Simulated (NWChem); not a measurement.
pyrazole (C3H4N2); SMILES c1ccn[nH]1

Computed with NWChem. Medium grid unless said otherwise, to which SCAN and Minnesota functionals are sensitive. All runs use the structure optimised with PBE0/def2-SVP. Total energies of different functionals are on different scales.

| level | energy (Ha) | highest occupied level (eV) | orbital gap (eV) | dipole (D) |
|---|---|---|---|---|
| PBE/def2-TZVP | -226.0183 | -6.13 | 5.61 | 2.24 |
| B3LYP/def2-TZVP | -226.2902 | -6.99 | 7.21 | 2.29 |
| Hartree-Fock/def2-TZVP | -224.8788 | -9.43 | 13.11 | 2.42 |
| PBE0/def2-TZVP | -226.0266 | (withheld) | (withheld) | 2.29 |
| PW6B95/def2-TZVP | -226.5733 | -7.29 | 7.85 | 2.28 |
| r2SCAN/def2-TZVP | -226.1621 | -6.31 | 5.98 | 2.27 |

**Question.** Complete the blanks.

**Answer.** 
- PBE0/def2-TZVP, highest occupied level (eV): -7.22
- PBE0/def2-TZVP, orbital gap (eV): 7.70
